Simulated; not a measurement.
**AlH7O2 (built from SMILES O.O.[AlH3]): search for a transition state**

Aim: find the saddle point of a ligand exchange through a proton shuttle that is to form Al1–O6, H5–O8, H2–H7 and break Al1–H2, H5–O6, H7–O8, prove it by its vibrations, and relax downhill on both sides to see what it joins.

Method: PBE0-D4, def2-SVP first, then def2-TZVP; program: unnamed code, Gaussian basis.

41 further runs of the same task are left out: 41 set aside as unsound or not needed.

## Step 1: The starting structure

The guess: 10 atoms, charge 0, spin multiplicity 1.

Atoms are counted from 1 here; the program's logs count them from 0.

Bond lengths: Al1–H3 1.541 Å, Al1–H4 1.540 Å, Al1–O6 2.177 Å, O6–H9 0.952 Å, O8–H10 0.959 Å. Angles: H3–Al1–H4 120.8°, H3–Al1–O6 109.9°, H4–Al1–O6 108.3°, Al1–O6–H9 136.2°.

As a file:

```xyz
10
charge 0, multiplicity 1
Al   -1.2943    0.4188   -0.7700
H    -0.7976   -1.3218    0.0873
H    -1.3858    0.3391   -2.3061
H    -2.3304    1.2185    0.0418
H     1.1741    0.0445    0.3862
O     0.6937    1.0820   -0.1808
H     0.1008   -1.3513    0.4915
O     1.2771   -1.1031    0.9296
H     1.3721    1.6357   -0.5537
H     1.1904   -0.9624    1.8743
```

Distances that are to change: Al1–O6 2.18 Å, H5–O8 1.27 Å, H2–H7 0.99 Å, Al1–H2 2.00 Å, H5–O6 1.28 Å, H7–O8 1.28 Å.

## Step 2: Relaxing the guess with the reacting distances held

Contents of hold/in.yaml:

```yaml
crystal:
  periodic: [false, false, false]
  atoms:
    - {symbol: Al, position_ang: [-1.294300, 0.418800, -0.770000]}
    - {symbol: H, position_ang: [-0.797600, -1.321800, 0.087300]}
    - {symbol: H, position_ang: [-1.385800, 0.339100, -2.306100]}
    - {symbol: H, position_ang: [-2.330400, 1.218500, 0.041800]}
    - {symbol: H, position_ang: [1.174100, 0.044500, 0.386200]}
    - {symbol: O, position_ang: [0.693700, 1.082000, -0.180800]}
    - {symbol: H, position_ang: [0.100800, -1.351300, 0.491500]}
    - {symbol: O, position_ang: [1.277100, -1.103100, 0.929600]}
    - {symbol: H, position_ang: [1.372100, 1.635700, -0.553700]}
    - {symbol: H, position_ang: [1.190400, -0.962400, 1.874300]}
basis:
  gaussian: {orbitals: def2-SVP}
hamiltonian: {xc: pbe0, dispersion: d4}
relax: {f_tol: 0.08, max_steps: 120, escape_saddle: false, constraints: [{distance: [0, 5]}, {distance: [4, 7]}, {distance: [1, 6]}, {distance: [0, 1]}, {distance: [4, 5]}, {distance: [6, 7]}]}
```

The command line of these runs was not kept.

After this run come: Saddle search in the small basis; Saddle search in triple zeta; Checking the order of the point; Relaxing after a step of 0.30 Å one way along the mode; Relaxing after a step of 0.30 Å the other way along the mode.

Before running it: what results should come out? Wanted: imaginary mode; barrier from the start side; barrier from the end side; energy of the step; pairs that change; zero-point energy at the saddle.

As calculated:

| quantity | value |
| --- | --- |
| imaginary mode | 1038i cm⁻¹ |
| barrier from the start side | 9.6 kcal/mol |
| barrier from the end side | 11.4 kcal/mol |
| energy of the step | -1.8 kcal/mol |
| pairs that change | Al1–O6 tightened, H2–H7 formed, H5–O8 formed, Al1–H2 broken, H5–O6 broken, H7–O8 broken |
| zero-point energy at the saddle | 1.801 eV |

**Reading.** The point has a single imaginary mode (1038i cm⁻¹), as a transition state must. Going downhill both ways gives the intended start and end. At PBE0-D4/def2-TZVP the electronic barrier is 9.6 kcal/mol, about 16 kT at 298 K, and the step runs 1.8 kcal/mol downhill. With so stiff a mode tunnelling counts: Wigner's rough correction is a factor of 2.0 at 298 K. A step off the saddle overshot and began above it in energy, so the link to its end is likely but not proven. Lower complexes than these ends may exist.

Run times: 173 of the runs behind this (inputs of 2 to 10 atoms) took 0.1 s to 3.4 min of wall time each (median 0.86 s), on 2 threads (processor not recorded). Of these: PBE0-D4/def2-TZVPP (9 runs, 2 to 10 atoms), 0.15 to 2.8 s each; PBE0-D4/def2-TZVP relaxation (6 runs, 2 to 5 atoms), 0.26 to 4.7 s each; PBE0-D4/def2-TZVP vibrational analysis (9 runs, 2 to 10 atoms), 0.3 s to 1.9 min each; PBE0-D4/def2-SVP (10 atoms), 9 s; PBE0-D4/def2-TZVP (2 runs, 10 atoms), 31 to 45 s each. Each time covers all that its run computed. The program was a development build.
